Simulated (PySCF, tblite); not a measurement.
# C₅H₆N₂: changes of charge, electronic excitations, EPR parameters, part 4 of 4

tblite 0.8.0 and PySCF 2.14.0. Atoms count from 0. Earlier steps stand in the parts before.

## Step 28: Single point (C5H6N2− (doublet)): BP86/def2-SVPD

Geometry: PBE0-D3(BJ)/ma-def2-SVP, that of another charge or spin state.

Job settings and geometry (Å):

```
{"job": {"kind": "sp", "xc": "BP86", "basis": "def2-SVPD", "grid": 2}, "charge": -1, "multiplicity": 2}
N      2.080065    -0.124622     0.122616
C      0.715111    -0.043347     0.045368
C      0.055757     1.191122    -0.083422
C     -1.329854     1.207365    -0.191511
N     -2.098982     0.119014    -0.184136
C     -1.470647    -1.049956    -0.063299
C     -0.093097    -1.193186     0.052382
H      2.605055     0.712135     0.332089
H      2.498737    -0.991260     0.428056
H      0.619169     2.127372    -0.100138
H     -1.848873     2.167990    -0.289965
H     -2.105104    -1.943975    -0.056838
H      0.350148    -2.187727     0.145447
```

The program printed:

```text
final grid: 110256 points
cycle   1  E = -303.1348017103  dE =  2.286e-01  |g| = 6.239e-01  |ddm| = 6.021e+01
cycle   2  E = -301.1322751177  dE =  2.003e+00  |g| = 1.824e+00  |ddm| = 6.071e+01
cycle   3  E = -303.2707665350  dE = -2.138e+00  |g| = 4.935e-01  |ddm| = 4.612e+00
cycle   4  E = -303.3698557188  dE = -9.909e-02  |g| = 2.093e-01  |ddm| = 1.854e+00
cycle   5  E = -303.3619764516  dE =  7.879e-03  |g| = 2.082e-01  |ddm| = 6.024e+01
cycle   6  E = -303.3894820946  dE = -2.751e-02  |g| = 1.080e-01  |ddm| = 6.014e+01
cycle   7  E = -303.3942415270  dE = -4.759e-03  |g| = 7.610e-02  |ddm| = 2.370e-01
cycle   8  E = -303.3582563298  dE =  3.599e-02  |g| = 2.163e-01  |ddm| = 6.134e+01
cycle   9  E = -303.3611464672  dE = -2.890e-03  |g| = 2.089e-01  |ddm| = 8.409e-01
cycle  10  E = -303.3596496431  dE =  1.497e-03  |g| = 2.128e-01  |ddm| = 2.675e-01
cycle  11  E = -303.3594620486  dE =  1.876e-04  |g| = 2.133e-01  |ddm| = 2.519e-02
cycle  12  E = -303.3759946449  dE = -1.653e-02  |g| = 1.683e-01  |ddm| = 3.166e+00
cycle  13  E = -303.3707952184  dE =  5.199e-03  |g| = 1.826e-01  |ddm| = 2.107e+00
cycle  14  E = -303.3942707517  dE = -2.348e-02  |g| = 7.964e-02  |ddm| = 6.114e+01
cycle  15  E = -303.3943216686  dE = -5.092e-05  |g| = 7.724e-02  |ddm| = 1.883e-01
cycle  16  E = -303.3975602266  dE = -3.239e-03  |g| = 6.062e-02  |ddm| = 5.817e+00
cycle  17  E = -303.3957283236  dE =  1.832e-03  |g| = 9.393e-02  |ddm| = 4.169e+01
cycle  18  E = -303.3906261224  dE =  5.102e-03  |g| = 1.148e-01  |ddm| = 7.955e+00
cycle  19  E = -303.3917888037  dE = -1.163e-03  |g| = 1.079e-01  |ddm| = 5.923e+00
cycle  20  E = -303.3942119098  dE = -2.423e-03  |g| = 9.699e-02  |ddm| = 2.762e+00
cycle  21  E = -303.3956806741  dE = -1.469e-03  |g| = 9.097e-02  |ddm| = 2.415e+00
cycle  22  E = -303.3910491004  dE =  4.632e-03  |g| = 1.117e-01  |ddm| = 4.739e+00
cycle  23  E = -303.3930804735  dE = -2.031e-03  |g| = 1.046e-01  |ddm| = 2.497e+00
cycle  24  E = -303.3940737681  dE = -9.933e-04  |g| = 1.025e-01  |ddm| = 3.146e+00
cycle  25  E = -303.4035012356  dE = -9.427e-03  |g| = 3.298e-02  |ddm| = 1.292e+01
cycle  26  E = -303.4019455004  dE =  1.556e-03  |g| = 4.881e-02  |ddm| = 1.535e+01
cycle  27  E = -303.4040743466  dE = -2.129e-03  |g| = 1.486e-02  |ddm| = 7.289e+00
cycle  28  E = -303.4025551048  dE =  1.519e-03  |g| = 4.024e-02  |ddm| = 1.313e+01
cycle  29  E = -303.4043275104  dE = -1.772e-03  |g| = 3.336e-03  |ddm| = 8.486e+00
cycle  30  E = -303.4043266431  dE =  8.673e-07  |g| = 3.370e-03  |ddm| = 3.532e-01
cycle  31  E = -303.4043315576  dE = -4.914e-06  |g| = 2.500e-03  |ddm| = 1.488e-01
cycle  32  E = -303.4043358284  dE = -4.271e-06  |g| = 1.521e-03  |ddm| = 2.198e-01
cycle  33  E = -303.4043381652  dE = -2.337e-06  |g| = 2.759e-04  |ddm| = 2.971e-01
cycle  34  E = -303.4043382406  dE = -7.530e-08  |g| = 9.706e-05  |ddm| = 5.462e-02
cycle  35  E = -303.4043381540  dE =  8.652e-08  |g| = 2.900e-04  |ddm| = 8.828e-02
cycle  36  E = -303.4043382110  dE = -5.700e-08  |g| = 1.847e-04  |ddm| = 2.516e-02
cycle  37  E = -303.4043382420  dE = -3.096e-08  |g| = 8.428e-05  |ddm| = 6.359e-02
cycle  38  E = -303.4043382495  dE = -7.545e-09  |g| = 9.135e-06  |ddm| = 1.932e-02
converged SCF energy = -303.4043382495
```

Wall time 63 s (1 thread of Arm Neoverse V2, shared host); peak memory 0.63 GiB.

## Step 29: Changes of charge: BP86/def2-SVPD

This step combines the energies above: geometries from PBE0-D3(BJ)/ma-def2-SVP, zero-point and thermal terms from GFN2-xTB.

Settings changed since step 28:

```diff
@@ -1,2 +1,2 @@
-{"job": {"kind": "sp", "xc": "BP86", "basis": "def2-SVPD", "grid": 2}, "charge": -1, "multiplicity": 2}
+{"job": {"kind": "rx", "dirs": [1, -1], "geom": {"xc": "PBE0", "basis": "ma-def2-SVP", "d3": "d3bj", "grid": 1}, "level": {"xc": "BP86", "basis": "def2-SVPD", "solvents": ["dichloromethane"]}}, "charge": 0, "multiplicity": 1}
 N      2.080065    -0.124622     0.122616
```

Output (the driver's rows laid out field by field):

```text
ionisation and electron attachment, BP86/def2-SVPD // PBE0-D3(BJ)/ma-def2-SVP

row 1
  change                  oxidation
  charge                  1
  multiplicity            2
  vertical_ev             8.4943
  vertical_s2             0.76
  formula                 C5H6N2
  smiles                  N[C]1C=CN=C[CH+]1
  kept                    yes
  pieces                  1
  point_group             Cs
  adiabatic_electronic_ev 8.2396
  adiabatic_ev            8.1863
  free_energy_ev          8.1679
  s2                      0.76
  bonds_moved             0 1 1.37 1.328; 1 2 1.405 1.431; 1 6 1.405 1.431; 5 6 1.39 1.379
  spin_on                 4 N 0.47; 0 N 0.277; 2 C 0.172; 6 C 0.172
  charge_moved            4 N 0.228; 0 N 0.179; 2 C 0.083; 6 C 0.083
  vertical_back_ev        8.0335
  relaxation_parent_ev    0.2061
  relaxation_ion_ev       0.2547
  reorganisation_ev       0.4608
  solution                solvent dichloromethane, absolute_potential_v 6.166, solvation_parent_kj -31.57, solvation_ion_kj -224.72

row 2
  change                  reduction
  charge                  -1
  multiplicity            2
  vertical_ev             -1.1966
  vertical_s2             0.752
```

Wall time 4.3 min (1 thread of Arm Neoverse V2, shared host); peak memory 0.63 GiB.

Energy taken up on oxidation, or given off on reduction (eV; adiabatic with zero-point energy):

```
                    change            product  vertical  adiabatic  free energy  reorganisation  ⟨S²⟩
oxidation (multiplicity 2)  N[C]1C=CN=C[CH+]1      8.49       8.19         8.17            0.46  0.76
reduction (multiplicity 2)                  –     -1.20          –            –               –     –
```

On oxidation to multiplicity 2 charge changes most on N4 (+0.23 e), N0 (+0.18 e), C2 (+0.08 e); the spin sits on N4 (0.47), N0 (0.28), C2 (0.17); the bond N0–C1 goes from 1.370 to 1.328 Å; the absolute potential is 6.17 V in dichloromethane.

## Step 30: Outcome

The summary covers parts 1 to 4.

| quantity | value |
| --- | --- |
| strongest single infrared mode (GFN2-xTB) | 1596 cm⁻¹, 376 km/mol |
| zero-point energy (GFN2-xTB) | 63.7 kcal/mol |
| point group | Cs |
| rotational constants (main isotopes) | 5.96, 2.62, 1.82 GHz |
| ionisation energy (wB97X-D3(BJ)/ma-def2-SVP) | vertical 8.75 eV, adiabatic 8.52 eV |
| electron affinity (wB97X-D3(BJ)/ma-def2-SVP) | vertical -1.49 eV (unbound: the value hangs on the basis) |
| lowest singlet (CAM-B3LYP/def2-SVPD) | 5.26 eV (236 nm), f = 0.009 |
| brightest single state of those computed | state 6, 6.67 eV, f = 0.258 |
| ionisation energy (BP86/def2-SVPD) | vertical 8.49 eV, adiabatic 8.19 eV |
| electron affinity (BP86/def2-SVPD) | vertical -1.20 eV (unbound: the value hangs on the basis) |

What this shows: No mode is imaginary among the 33: a minimum at this level. The strongest single mode, at 1596 cm⁻¹, is spread over several atoms, C6, C2, C5, C3 among them. GFN2-xTB is a fitted tight-binding method: band positions and strengths are rough. Its intensities can rank the bands wrongly. Relaxing lowered the energy by 0.032 eV in 2 steps; the close pair that moved most is C5–H11, from 1.083 to 1.096 Å (PBE0/ma-def2-SVP). No frequency check was run at this level, so the end point may be a saddle. At wB97X-D3(BJ)/ma-def2-SVP, relaxation with the zero-point term after oxidation moves the energy taken up from 8.75 eV (vertical) to 8.52 eV (adiabatic, with zero-point energy). The lowest singlet, at 5.26 eV, is HOMO→LUMO 0.78, HOMO−2→LUMO+1 0.19 and is weak; of the 6 states computed, the strongest absorption comes from state 6 at 6.67 eV (the last computed, so partners may be missing).
